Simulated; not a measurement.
# LaSiO: from a guess to a relaxed structure, part 2 of 2

Where does this trial cell of LaSiO go when cell and atoms are let free?

DFT PBE, scalar-relativistic, plane waves, PAW.

## Step 4: Relaxation on the finer mesh

The end of the coarse run is made exact in the group found at a tolerance of 0.06 Å and reduced to its primitive cell.

File input.yaml:

```yaml
crystal:
  lattice:
    - [3.8258463764, 0.0, 0.0]
    - [-1.9129231882, 3.3132801529, 0.0]
    - [0.0, 0.0, 4.3570994649]
  atoms:
    - { symbol: La, position: [0.0, 0.0, 0.9602624728] }
    - { symbol: Si, position: [0.6666666667, 0.3333333333, 0.4851680587] }
    - { symbol: O, position: [0.3333333333, 0.6666666667, 0.5545704786] }
basis:
  ecutwfc: 420
kpoints:
  mp_grid: { grid: [12, 12, 10] }
hamiltonian:
  xc: pbe
scf:
  occupations: { method: gaussian, width: 0.1 }
output:
  forces: true
  stress: true
  eigenvalues: true
relax:
  adjacent_minimum: "off"
  f_tol: 0.01
  max_steps: 80
  cell: { stress_tol: 0.05 }
```

Run with:

```console
> dft run input.yaml --threads 1 --pin off --max-ram 2560MiB --backend cpu --events-out ev --progress --plain --runs-dir out
```

The program printed:

```text
Warning: RAYON_NUM_THREADS=1 ignored (pool sized by the plan → 1); use --threads N
Engine: dft, x86_64-unknown-linux-gnu
Pseudopotentials: kind: paw
Pseudopotential: La, paw, valence charge 11, recommended cutoff 420 eV (normal), La.paw
Pseudopotential: Si, paw, valence charge 4, recommended cutoff 420 eV (normal), Si.paw
Pseudopotential: O, paw, valence charge 6, recommended cutoff 420 eV (normal), O.paw
Functional definition: PBE
  parameter kappa = 0.804
  parameter beta = 0.06672455060314922
  exchange = pbe_x(kappa = kappa, mu = beta*pi^2/3)
  correlation = pbe_c(beta = beta)
Crystal: 3 atoms, lattice volume = 55.231 Å³
Basis set: ecut = 420 eV, 1107 PW (Γ), exchange–correlation on 54×54×60 points (8 copies of the dense FFT grid, shifted against one another)
Bands: 15, of which v1, the nominal top of the filled ones, is band 11 counted from 1 (10 counted from 0)
Symmetry: 6 space group operations
Space group: P3m1 (ITA 156), of the structure as read, at distance tolerance 3.8e-5 Å
k-points: 162 of 1440 (time reversal used)
Non-local potential: La, projectors of the file, l = 0: 3, l = 1: 2, l = 2: 2, l = 3: 3
Non-local potential: Si, projectors of the file, l = 0: 2, l = 1: 2, l = 2: 2
Non-local potential: O, projectors of the file, l = 0: 2, l = 1: 2, l = 2: 1
PAW form: soft (Blöchl's): semilocal exchange-correlation on the pseudo side does not see the compensation charge
PAW one-centre angular grid: La, 590 points (default); XC on 64 Gauss nodes
PAW one-centre angular grid: Si, 110 points (default); XC on 64 Gauss nodes
PAW one-centre angular grid: O, 110 points (default); XC on 64 Gauss nodes
Initial density: superposition of atomic densities (neutral atoms: chi_scale 0, normalization atom), corrected by the library's trained network
Initial wavefunctions: pseudopotential atomic-orbital guess
Functional: x = pbe(κ = 0.804, μ = 0.2195149727645171), c = pbe(β = 0.06672455060314922)
SCF iter   1: F=—  HF=-7453.537893 eV  |F-HF|=—  |Δ(HF+E_count)|=         —  Δρ=5.74e-3  dr2=1.30e-2  ethr=1.77e-3  ⟨swp⟩=4.1  Hψ=12267  notcnv=0
preconditioner: auto → none  [metal: Δε(μ)=0.011 eV  Ē_g=11.127 eV  σ=0.100 eV  W_gap=0.06  n_scr=8 (ndim 8)  ℏωp=21.8 eV  f_vac=0.000  D(μ)=1.74/eV (n_scr^D=20)  sad-step TF]
SCF iter   2: F=—  HF=-7453.536455 eV  |F-HF|=—  |Δ(HF+E_count)|=   1.44e-3  Δρ=3.06e-3  dr2=4.72e-3  ethr=6.20e-5  ⟨swp⟩=1.0  Hψ=3759  notcnv=0
SCF iter   3: F=—  HF=-7453.535711 eV  |F-HF|=—  |Δ(HF+E_count)|=   7.43e-4  Δρ=3.54e-4  dr2=6.40e-5  ethr=2.25e-5  ⟨swp⟩=2.7  Hψ=3950  notcnv=0
SCF iter   4: F=—  HF=-7453.535716 eV  |F-HF|=—  |Δ(HF+E_count)|=   4.37e-6  Δρ=1.02e-4  dr2=3.90e-6  ethr=3.05e-7  ⟨swp⟩=2.2  Hψ=4051  notcnv=0
SCF iter   5: F=—  HF=-7453.535716 eV  |F-HF|=—  |Δ(HF+E_count)|=   4.33e-7  Δρ=3.00e-5  dr2=5.25e-7  ethr=1.86e-8  ⟨swp⟩=2.1  Hψ=3512  notcnv=0  defer=1
SCF iter   6: F=—  HF=-7453.535716 eV  |F-HF|=—  |Δ(HF+E_count)|=   4.06e-8  Δρ=1.25e-5  dr2=1.42e-7  ethr=4.76e-10  ⟨swp⟩=7.1  Hψ=12667  notcnv=0
SCF iter   7: F=-7453.535716 eV  HF=-7453.535716 eV  |F-HF|=7.29e-10  |Δ(HF+E_count)|=   2.82e-8  Δρ=2.58e-6  dr2=2.50e-9  ethr=4.76e-10  ⟨swp⟩=5.0  Hψ=10878  notcnv=0
SCF 1 converged in 7 iterations: F = -7453.535716 eV  dr2 = 2.50e-9
relax step   1: F+E_penalty+E_count = -7453.53571603 eV  Δ(F+E_penalty+E_count) = +0.000e0 eV  max|allowed force component| = 2.540e-2 eV/Å  Δτ_max = 0.0000 Å  P = -0.073 GPa  Ω = 55.231 Å³  (7 SCF iters, dr2 threshold 1.00e-7 eV, accepted)
Crystal: 3 atoms, lattice volume = 54.813 Å³
Basis set: ecut = 420 eV, 1095 PW (Γ), exchange–correlation on 54×54×60 points (8 copies of the dense FFT grid, shifted against one another)
Initial density: handed on by an earlier stage of this run
Initial wavefunctions: those handed on with the density
iter 1 solved again at ethr=1.51e-5 eV; its pass at ethr=3.10e-3 eV (dr2=3.18e-3 eV) is discarded
SCF iter   1: F=—  HF=-7453.537697 eV  |F-HF|=—  |Δ(HF+E_count)|=         —  Δρ=2.27e-3  dr2=3.06e-3  ethr=1.51e-5  ⟨swp⟩=1.1  Hψ=20239  notcnv=0
preconditioner: auto → none  [metal: Δε(μ)=0.005 eV  Ē_g=11.134 eV  σ=0.100 eV  W_gap=0.03  n_scr=8 (ndim 8)  ℏωp=21.9 eV  f_vac=0.000  D(μ)=1.79/eV (n_scr^D=20)]
SCF iter   2: F=—  HF=-7453.537058 eV  |F-HF|=—  |Δ(HF+E_count)|=   6.40e-4  Δρ=5.36e-4  dr2=1.03e-4  ethr=1.46e-5  ⟨swp⟩=2.1  Hψ=3129  notcnv=0
SCF iter   3: F=—  HF=-7453.537066 eV  |F-HF|=—  |Δ(HF+E_count)|=   7.96e-6  Δρ=1.68e-4  dr2=1.03e-5  ethr=4.89e-7  ⟨swp⟩=2.6  Hψ=3809  notcnv=0
SCF iter   4: F=—  HF=-7453.537066 eV  |F-HF|=—  |Δ(HF+E_count)|=   6.78e-7  Δρ=5.33e-5  dr2=1.94e-6  ethr=4.89e-8  ⟨swp⟩=2.5  Hψ=3895  notcnv=0
iter 5 did not close the SCF: its close was put off for the readings that it lacked (scf_convergence_deferred on its scf_iter line)
SCF iter   5: F=-7453.537066 eV  HF=-7453.537066 eV  |F-HF|=1.67e-9  |Δ(HF+E_count)|=   1.39e-7  Δρ=1.60e-5  dr2=9.39e-8  ethr=9.22e-9  ⟨swp⟩=2.3  Hψ=3550  notcnv=0
SCF iter   6: F=-7453.537066 eV  HF=-7453.537066 eV  |F-HF|=6.96e-9  |Δ(HF+E_count)|=   3.51e-8  Δρ=5.51e-6  dr2=1.92e-8  ethr=4.47e-10  ⟨swp⟩=3.0  Hψ=9348  notcnv=0
SCF 2 converged in 6 iterations: F = -7453.537066 eV  dr2 = 1.92e-8
relax step   2: F+E_penalty+E_count = -7453.53706623 eV  Δ(F+E_penalty+E_count) = -1.350e-3 eV  max|allowed force component| = 1.122e-1 eV/Å  Δτ_max = 0.0118 Å  P = +0.466 GPa  Ω = 54.813 Å³  energy of the carried Pulay correction = +5.760e-4 eV  (6 SCF iters, dr2 threshold 3.00e-7 eV, accepted)
Crystal: 3 atoms, lattice volume = 54.927 Å³
iter 1 solved again at ethr=1.08e-5 eV; its pass at ethr=3.10e-3 eV (dr2=2.27e-3 eV) is discarded
SCF iter   1: F=—  HF=-7453.539436 eV  |F-HF|=—  |Δ(HF+E_count)|=         —  Δρ=2.86e-3  dr2=2.25e-3  ethr=1.08e-5  ⟨swp⟩=2.0  Hψ=19273  notcnv=0
preconditioner: auto → none  [metal: Δε(μ)=0.003 eV  Ē_g=11.123 eV  σ=0.100 eV  W_gap=0.02  n_scr=8 (ndim 8)  ℏωp=21.8 eV  f_vac=0.000  D(μ)=1.80/eV (n_scr^D=20)]
SCF iter   2: F=—  HF=-7453.538732 eV  |F-HF|=—  |Δ(HF+E_count)|=   7.04e-4  Δρ=8.54e-4  dr2=1.64e-4  ethr=1.07e-5  ⟨swp⟩=2.2  Hψ=3804  notcnv=0
SCF iter   3: F=—  HF=-7453.538738 eV  |F-HF|=—  |Δ(HF+E_count)|=   6.13e-6  Δρ=2.10e-4  dr2=1.45e-5  ethr=7.79e-7  ⟨swp⟩=2.0  Hψ=3980  notcnv=0
SCF iter   4: F=—  HF=-7453.538738 eV  |F-HF|=—  |Δ(HF+E_count)|=   2.00e-7  Δρ=7.97e-5  dr2=1.85e-6  ethr=6.92e-8  ⟨swp⟩=2.0  Hψ=3826  notcnv=0
iter 5 did not close the SCF: its close was put off for the readings that it lacked (scf_convergence_deferred on its scf_iter line)
SCF iter   5: F=-7453.538738 eV  HF=-7453.538738 eV  |F-HF|=6.91e-8  |Δ(HF+E_count)|=   2.30e-7  Δρ=2.24e-5  dr2=1.72e-7  ethr=8.79e-9  ⟨swp⟩=2.5  Hψ=3889  notcnv=0
SCF iter   6: F=-7453.538738 eV  HF=-7453.538738 eV  |F-HF|=8.65e-9  |Δ(HF+E_count)|=   1.89e-8  Δρ=5.45e-6  dr2=1.55e-8  ethr=8.18e-10  ⟨swp⟩=3.0  Hψ=9523  notcnv=0
SCF 3 converged in 6 iterations: F = -7453.538738 eV  dr2 = 1.55e-8
relax step   3: F+E_penalty+E_count = -7453.53873822 eV  Δ(F+E_penalty+E_count) = -1.672e-3 eV  max|allowed force component| = 2.056e-2 eV/Å  Δτ_max = 0.0208 Å  P = +0.170 GPa  Ω = 54.927 Å³  energy of the carried Pulay correction = +4.193e-4 eV  (6 SCF iters, dr2 threshold 3.00e-7 eV, accepted)
Crystal: 3 atoms, lattice volume = 54.970 Å³
iter 1 solved again at ethr=8.86e-6 eV; its pass at ethr=3.10e-3 eV (dr2=1.86e-3 eV) is discarded
SCF iter   1: F=—  HF=-7453.539657 eV  |F-HF|=—  |Δ(HF+E_count)|=         —  Δρ=2.54e-3  dr2=1.83e-3  ethr=8.86e-6  ⟨swp⟩=2.1  Hψ=19440  notcnv=0
preconditioner: auto → none  [metal: Δε(μ)=0.006 eV  Ē_g=11.116 eV  σ=0.100 eV  W_gap=0.03  n_scr=8 (ndim 8)  ℏωp=21.8 eV  f_vac=0.000  D(μ)=1.81/eV (n_scr^D=20)]
SCF iter   2: F=—  HF=-7453.539114 eV  |F-HF|=—  |Δ(HF+E_count)|=   5.43e-4  Δρ=7.42e-4  dr2=1.16e-4  ethr=8.71e-6  ⟨swp⟩=2.1  Hψ=3558  notcnv=0
SCF iter   3: F=—  HF=-7453.539091 eV  |F-HF|=—  |Δ(HF+E_count)|=   2.30e-5  Δρ=1.49e-4  dr2=3.83e-6  ethr=5.54e-7  ⟨swp⟩=2.0  Hψ=3814  notcnv=0
SCF iter   4: F=—  HF=-7453.539114 eV  |F-HF|=—  |Δ(HF+E_count)|=   2.34e-5  Δρ=3.25e-5  dr2=2.73e-7  ethr=1.82e-8  ⟨swp⟩=2.8  Hψ=4166  notcnv=0
iter 5 did not close the SCF: its close was put off for the readings that it lacked (scf_convergence_deferred on its scf_iter line)
SCF iter   5: F=-7453.539114 eV  HF=-7453.539114 eV  |F-HF|=5.25e-8  |Δ(HF+E_count)|=   9.12e-8  Δρ=8.70e-6  dr2=6.82e-8  ethr=1.30e-9  ⟨swp⟩=2.0  Hψ=3860  notcnv=0
SCF iter   6: F=-7453.539114 eV  HF=-7453.539114 eV  |F-HF|=3.28e-10  |Δ(HF+E_count)|=   1.45e-8  Δρ=2.62e-6  dr2=1.94e-9  ethr=3.25e-10  ⟨swp⟩=3.1  Hψ=9687  notcnv=0
SCF 4 converged in 6 iterations: F = -7453.539114 eV  dr2 = 1.94e-9
relax step   4: F+E_penalty+E_count = -7453.53911425 eV  Δ(F+E_penalty+E_count) = -3.760e-4 eV  max|allowed force component| = 1.933e-2 eV/Å  Δτ_max = 0.0178 Å  P = -0.038 GPa  Ω = 54.970 Å³  energy of the carried Pulay correction = +3.594e-4 eV  (6 SCF iters, dr2 threshold 9.14e-8 eV, accepted)
Crystal: 3 atoms, lattice volume = 54.899 Å³
iter 1 solved again at ethr=3.91e-6 eV; its pass at ethr=3.10e-3 eV (dr2=8.21e-4 eV) is discarded
SCF iter   1: F=—  HF=-7453.539562 eV  |F-HF|=—  |Δ(HF+E_count)|=         —  Δρ=1.53e-3  dr2=8.20e-4  ethr=3.91e-6  ⟨swp⟩=2.0  Hψ=18703  notcnv=0
preconditioner: auto → none  [metal: Δε(μ)=0.002 eV  Ē_g=11.119 eV  σ=0.100 eV  W_gap=0.01  n_scr=8 (ndim 8)  ℏωp=21.8 eV  f_vac=0.000  D(μ)=1.81/eV (n_scr^D=20)]
SCF iter   2: F=—  HF=-7453.539352 eV  |F-HF|=—  |Δ(HF+E_count)|=   2.10e-4  Δρ=4.36e-4  dr2=4.87e-5  ethr=3.91e-6  ⟨swp⟩=2.0  Hψ=3293  notcnv=0
SCF iter   3: F=—  HF=-7453.539355 eV  |F-HF|=—  |Δ(HF+E_count)|=   2.69e-6  Δρ=1.35e-4  dr2=8.72e-6  ethr=2.32e-7  ⟨swp⟩=2.0  Hψ=3871  notcnv=0
SCF iter   4: F=—  HF=-7453.539354 eV  |F-HF|=—  |Δ(HF+E_count)|=   7.43e-7  Δρ=4.81e-5  dr2=6.76e-7  ethr=4.15e-8  ⟨swp⟩=2.5  Hψ=3763  notcnv=0
SCF iter   5: F=—  HF=-7453.539354 eV  |F-HF|=—  |Δ(HF+E_count)|=   1.23e-7  Δρ=1.27e-5  dr2=2.86e-8  ethr=3.22e-9  ⟨swp⟩=2.5  Hψ=3593  notcnv=0
SCF iter   6: F=-7453.539354 eV  HF=-7453.539354 eV  |F-HF|=7.12e-10  |Δ(HF+E_count)|=   1.97e-8  Δρ=2.70e-6  dr2=2.67e-9  ethr=1.11e-10  ⟨swp⟩=5.2  Hψ=10885  notcnv=0
SCF 5 converged in 6 iterations: F = -7453.539354 eV  dr2 = 2.67e-9
relax step   5: F+E_penalty+E_count = -7453.53935400 eV  Δ(F+E_penalty+E_count) = -2.398e-4 eV  max|allowed force component| = 6.521e-3 eV/Å  Δτ_max = 0.0102 Å  P = -0.024 GPa  Ω = 54.899 Å³  energy of the carried Pulay correction = +4.577e-4 eV  (6 SCF iters, dr2 threshold 2.33e-8 eV, accepted)
Crystal: 3 atoms, lattice volume = 54.810 Å³
iter 1 solved again at ethr=5.35e-6 eV; its pass at ethr=3.10e-3 eV (dr2=1.12e-3 eV) is discarded
SCF iter   1: F=—  HF=-7453.539847 eV  |F-HF|=—  |Δ(HF+E_count)|=         —  Δρ=1.80e-3  dr2=1.12e-3  ethr=5.35e-6  ⟨swp⟩=1.7  Hψ=18550  notcnv=0
preconditioner: auto → none  [metal: Δε(μ)=0.002 eV  Ē_g=11.128 eV  σ=0.100 eV  W_gap=0.01  n_scr=8 (ndim 8)  ℏωp=21.9 eV  f_vac=0.000  D(μ)=1.83/eV (n_scr^D=20)]
SCF iter   2: F=—  HF=-7453.539556 eV  |F-HF|=—  |Δ(HF+E_count)|=   2.91e-4  Δρ=5.20e-4  dr2=7.04e-5  ethr=5.35e-6  ⟨swp⟩=2.0  Hψ=3239  notcnv=0
SCF iter   3: F=—  HF=-7453.539542 eV  |F-HF|=—  |Δ(HF+E_count)|=   1.42e-5  Δρ=1.62e-4  dr2=1.28e-5  ethr=3.35e-7  ⟨swp⟩=2.0  Hψ=3883  notcnv=0
SCF iter   4: F=—  HF=-7453.539541 eV  |F-HF|=—  |Δ(HF+E_count)|=   1.24e-6  Δρ=5.78e-5  dr2=9.39e-7  ethr=6.08e-8  ⟨swp⟩=2.5  Hψ=3739  notcnv=0
SCF iter   5: F=—  HF=-7453.539540 eV  |F-HF|=—  |Δ(HF+E_count)|=   3.28e-7  Δρ=1.46e-5  dr2=3.66e-8  ethr=4.47e-9  ⟨swp⟩=2.5  Hψ=3677  notcnv=0
SCF iter   6: F=—  HF=-7453.539540 eV  |F-HF|=—  |Δ(HF+E_count)|=   2.56e-8  Δρ=2.81e-6  dr2=2.74e-9  ethr=1.74e-10  ⟨swp⟩=2.2  Hψ=3885  notcnv=0
SCF iter   7: F=—  HF=-7453.539540 eV  |F-HF|=—  |Δ(HF+E_count)|=  3.26e-10  Δρ=6.45e-7  dr2=1.92e-10  ethr=1.31e-11  ⟨swp⟩=2.0  Hψ=3826  notcnv=0
SCF iter   8: F=-7453.539540 eV  HF=-7453.539540 eV  |F-HF|=2.73e-12  |Δ(HF+E_count)|=  2.09e-11  Δρ=1.10e-7  dr2=4.73e-12  ethr=1.00e-12  ⟨swp⟩=6.1  Hψ=11813  notcnv=0
SCF 6 converged in 8 iterations: F = -7453.539540 eV  dr2 = 4.73e-12
relax step   6: F+E_penalty+E_count = -7453.53954029 eV  Δ(F+E_penalty+E_count) = -1.863e-4 eV  max|allowed force component| = 1.788e-3 eV/Å  Δτ_max = 0.0123 Å  P = +0.009 GPa  Ω = 54.810 Å³  energy of the carried Pulay correction = +5.805e-4 eV  (8 SCF iters, accepted)
Initial wavefunctions: pseudopotential atomic-orbital guess (no wavefunctions were taken with the density)
iter 1 solved again at ethr=6.28e-8 eV; its pass at ethr=3.10e-3 eV (dr2=1.32e-5 eV) is discarded
SCF iter   1: F=—  HF=-7453.539027 eV  |F-HF|=—  |Δ(HF+E_count)|=         —  Δρ=9.34e-5  dr2=5.39e-7  ethr=6.28e-8  ⟨swp⟩=3.1  Hψ=20704  notcnv=0
preconditioner: auto → none  [metal: Δε(μ)=0.003 eV  Ē_g=11.134 eV  σ=0.100 eV  W_gap=0.02  n_scr=8 (ndim 8)  ℏωp=21.9 eV  f_vac=0.000  D(μ)=1.84/eV (n_scr^D=20)]
SCF iter   2: F=—  HF=-7453.539029 eV  |F-HF|=—  |Δ(HF+E_count)|=   2.46e-6  Δρ=4.47e-5  dr2=1.14e-7  ethr=2.56e-9  ⟨swp⟩=2.0  Hψ=3709  notcnv=0
SCF iter   3: F=—  HF=-7453.539030 eV  |F-HF|=—  |Δ(HF+E_count)|=   1.28e-6  Δρ=6.66e-6  dr2=1.81e-8  ethr=5.42e-10  ⟨swp⟩=2.0  Hψ=3978  notcnv=0
SCF iter   4: F=—  HF=-7453.539030 eV  |F-HF|=—  |Δ(HF+E_count)|=   1.38e-8  Δρ=1.62e-6  dr2=1.16e-9  ethr=8.61e-11  ⟨swp⟩=2.0  Hψ=3389  notcnv=0
SCF iter   5: F=—  HF=-7453.539030 eV  |F-HF|=—  |Δ(HF+E_count)|=  7.95e-10  Δρ=4.81e-7  dr2=3.62e-11  ethr=5.51e-12  ⟨swp⟩=2.2  Hψ=3622  notcnv=0
SCF iter   6: F=-7453.539030 eV  HF=-7453.539030 eV  |F-HF|=2.73e-12  |Δ(HF+E_count)|=  1.05e-10  Δρ=8.75e-8  dr2=2.92e-12  ethr=1.00e-12  ⟨swp⟩=5.1  Hψ=10077  notcnv=0
SCF 7 converged in 6 iterations: F = -7453.539030 eV  dr2 = 2.92e-12
relax step   7: F+E_penalty+E_count = -7453.53903034 eV  Δ(F+E_penalty+E_count) = +5.100e-4 eV  max|allowed force component| = 1.901e-3 eV/Å  Δτ_max = 0.0000 Å  P = -0.008 GPa  Ω = 54.810 Å³  stress off target by 3.24e-2 GPa  SCF on the basis re-selected at this cell (its energy is not comparable with the rows above)  (6 SCF iters)
basis re-selected at this cell: Δ(F+E_penalty+E_count) = +5.100e-4 eV, ΔP = -0.017 GPa vs the last step (what re-selecting the basis moved, of the pressure what is left beyond the Pulay correction that the steps carried, after the strain that the cell walked since its last selection, with what the two solves' SCF thresholds leave and, on support functions, any second-order correction that the steps lacked; it is no measure of the basis error at this ecutwfc). This SCF's stress stands 3.24e-2 GPa from its target on what of the cell is left free (relax.cell.stress_tol is 5.00e-2 GPa) and its largest allowed force component is 1.90e-3 eV/Å (relax.f_tol is 1.00e-2 eV/Å): within both
SCF converged after 6 iterations
Free energy (F): -7453.539030 eV
Harris-Foulkes:  -7453.539030 eV  (|F-HF|=2.73e-12)
Internal energy: -7453.529842 eV  (E = F + TS)
E sigma→0 (E₀):  -7453.534436 eV
Entropy (-TS):   -0.009188 eV (-3.063 meV/atom)
Fermi energy:    11.787673 eV
--- Per-component energies (eV) ---
  E_band       = -5.049404
  E_kinetic    = 405.776945
  E_local      = -638.455211  (includes V_loc(G=0)·N_el)
  E_nonlocal   = 170.038271
  E_hartree    = 223.597567
  E_xc         = -269.047995
  E_vxc        = -289.414856  (∫ρ·V_xc dr)
  E_paw        = -6085.905228  (= ΣΔE_a)
  E_vpaw       = -100.191967  (= ΣTr[D̂ρ^β])
  E_aug_tail   = 0.002282  (compensation charges beyond the density's cutoff)
  E_ewald      = -1259.536473
  E_smearing   = -0.009188  (= −TS)
  E_closure    = 0.000000  (closes the sum)
  Σ components = -7453.539030   (vs F -7453.539030, Δ=0.00e0)
--- Forces (eV/Å), atoms counted from 1 ---
  atom   1  La     0.00000000     0.00000000     0.00190159
  atom   2  Si    -0.00000000     0.00000000    -0.00119836
  atom   3  O      0.00000000    -0.00000000    -0.00070087
  max |Σ_I F_I| component: 2.35e-6 eV/Å
--- Stress (GPa, compression-positive) ---
        0.004521       0.000000       0.000000
        0.000000       0.004521       0.000000
        0.000000       0.000000      -0.032392
  P = ⅓ Tr σ = -0.0078 GPa (-0.078 kbar)
--- Band table (eV; the first three rows and the last of 162) ---
  k-point 0: bands = ["-21.1364", "-7.6629", "-4.8690", "-4.4850", "-4.4850", "4.8916", "6.3148", "6.3148", "7.2266", "10.5249", "12.2236", "12.2236", "12.6782", "13.4377", "13.5144"]
  k-point 1: bands = ["-21.1342", "-7.7001", "-4.8424", "-4.4818", "-4.4818", "4.9496", "6.3224", "6.3224", "7.1729", "10.5954", "12.1599", "12.1599", "12.5824", "13.4645", "13.4773"]
  k-point 2: bands = ["-21.1285", "-7.7939", "-4.7761", "-4.4734", "-4.4734", "5.1032", "6.3419", "6.3419", "7.0437", "10.7144", "12.0053", "12.0053", "12.4347", "13.3523", "13.3523"]
  k-point 161: bands = ["-20.9978", "-7.4624", "-5.1357", "-5.0688", "-5.0201", "2.7233", "5.8010", "7.1750", "9.7798", "10.3769", "11.0355", "13.2306", "13.4772", "13.5118", "13.6537"]
--- Relaxed structure (6 steps of the walk, 6 accepted, 1 SCFs on fresh bases) ---
  F+E_penalty+E_count = -7453.53903034 eV   max|allowed force component| = 1.901e-3 eV/Å   (the final SCF, on the basis selected at the relaxed cell)
  cell:  # Å, volume = 54.8101 Å³
    - [3.8517907574806296, 0.0, 5.159516730271538e-34]
    - [-1.9258953787403148, 3.335748646040331, -1.1516303484467723e-33]
    - [5.875961910915678e-34, -1.1751923821831358e-33, 4.265839729177644]
  atoms:
    - { symbol: La, position: [5.68588293918778e-34, 1.29172425008773e-35, 0.9713960494000707] }
    - { symbol: Si, position: [0.6666666666666666, 0.3333333333333333, 0.48969814639605136] }
    - { symbol: O, position: [0.3333333333333333, 0.6666666666666666, 0.5389068143038775] }
```

Run time: 3.9 min. Hardware: 1 thread of Intel Xeon at 2.50GHz (Skylake/Cascade Lake), shared host; peak memory 0.5 GiB.

Step by step:

| step | energy from step 1 (eV/cell) | largest force component (eV/Å) | pressure (GPa) | volume (Å³) |
| --- | --- | --- | --- | --- |
| 1 | 0.0000 | 0.0254 | -0.07 | 55.23 |
| 2 | -0.0013 | 0.1122 | 0.47 | 54.81 |
| 3 | -0.0030 | 0.0206 | 0.17 | 54.93 |
| 4 | -0.0034 | 0.0193 | -0.04 | 54.97 |
| 5 | -0.0036 | 0.0065 | -0.02 | 54.90 |
| 6 | -0.0038 | 0.0018 | 0.01 | 54.81 |
| 7 | -0.0033 | 0.0019 | -0.01 | 54.81 |

Step 1 is the start. Step 7 repeats the geometry before it on a plane-wave basis chosen anew for that cell, so its energy need not be comparable with the rows above.

|  | before | after | change |
| --- | --- | --- | --- |
| a (Å) | 3.826 | 3.852 | +0.7 % |
| b (Å) | 3.826 | 3.852 | +0.7 % |
| c (Å) | 4.357 | 4.266 | -2.1 % |
| volume (Å³/atom) | 18.41 | 18.27 | -0.8 % |
| shortest distance (Å) | 2.229 | 2.234 | +0.2 % |
| space group (0.01 Å) | P3m1 | P3m1 | same |

Forces and stress were held to the start's 6 operations: a distortion of lower symmetry was not tested.

## Step 5: Changing settings: n_extra_bands 16

File input.yaml:

```yaml
crystal:
  lattice:
    - [3.8517907575, 0.0, 0.0]
    - [-1.9258953787, 3.335748646, 0.0]
    - [0.0, 0.0, 4.2658397292]
  atoms:
    - { symbol: La, position: [0.0, 0.0, 0.9713960494] }
    - { symbol: Si, position: [0.6666666667, 0.3333333333, 0.4896981464] }
    - { symbol: O, position: [0.3333333333, 0.6666666667, 0.5389068143] }
basis:
  ecutwfc: 420
kpoints:
  mp_grid: { grid: [12, 12, 10] }
hamiltonian:
  xc: pbe
scf:
  occupations: { method: gaussian, width: 0.1 }
  n_extra_bands: 16
output:
  forces: true
  eigenvalues: true
  stress: true
```

Run with:

```console
> dft run input.yaml --threads 1 --pin off --max-ram 2560MiB --backend cpu --events-out ev --progress --plain --runs-dir out
```

The program printed, cut to the lines that bear on the results:

```text
Warning: RAYON_NUM_THREADS=1 ignored (pool sized by the plan → 1); use --threads N
scf.n_extra_bands = 16 over 11 filled bands (N_el = 21.0): the run solves 27 bands
[...]
Pseudopotentials: kind: paw
Pseudopotential: La, paw, valence charge 11, recommended cutoff 420 eV (normal), La.paw
Pseudopotential: Si, paw, valence charge 4, recommended cutoff 420 eV (normal), Si.paw
Pseudopotential: O, paw, valence charge 6, recommended cutoff 420 eV (normal), O.paw
[...]
Fermi energy:    11.787686 eV
[...]
--- Forces (eV/Å), atoms counted from 1 ---
  atom   1  La     0.00000000    -0.00000000     0.00196360
  atom   2  Si    -0.00000000     0.00000000    -0.00120931
  atom   3  O      0.00000000    -0.00000000    -0.00066623
[...]
--- Stress (GPa, compression-positive) ---
        0.004500       0.000000       0.000000
        0.000000       0.004500      -0.000000
        0.000000      -0.000000      -0.032534
  P = ⅓ Tr σ = -0.0078 GPa (-0.078 kbar)
--- Band table (eV; the first three rows and the last of 162) ---
[... band rows left out ...]
[...]
```

It took 34 s on 1 thread of Intel Xeon at 2.50GHz (Skylake/Cascade Lake), shared host; peak memory 0.56 GiB.

```
    run     ending  energy change  pressure (GPa)  gap (eV)  force (eV/Å)  cycles     time
 step 4  converged              0             0.0      0.00          0.00       -  3.9 min
variant  converged   0.0 meV/atom             0.0      0.00          0.00       7     34 s
```

Same state: the changed band count leaves the energy within 0.5 meV/atom.

## Step 6: Outcome

This closing draws on all 2 parts. Changes of volume or cell count from the first structure of part 1.

| quantity | value |
| --- | --- |
| symmetry at the end (tolerance 0.05 Å) | space group P3m1 (No. 156) |
| conventional cell | a = 3.852 Å, b = 3.852 Å, c = 4.266 Å, α = 90.00°, β = 90.00°, γ = 120.00° |
| volume | 18.27 Å³/atom |
| energy over the elements (uncorrected; H, N, O, F and Cl as molecules) | -0.89 eV/atom |
| gap on the mesh | none (metal) |

**Reading.** The space group P3m1 (No. 156) is kept, and the volume per atom shrinks by 17.1 % from the first guess. A negative formation energy is needed for stability but isn't enough; other structures and compounds were not set against it here. No finished test with a distortion of lower symmetry is shown, so the end may be a saddle point. Spin-orbit coupling is left out for La. The final runs have no spin polarisation, so a magnetic state may lie lower.
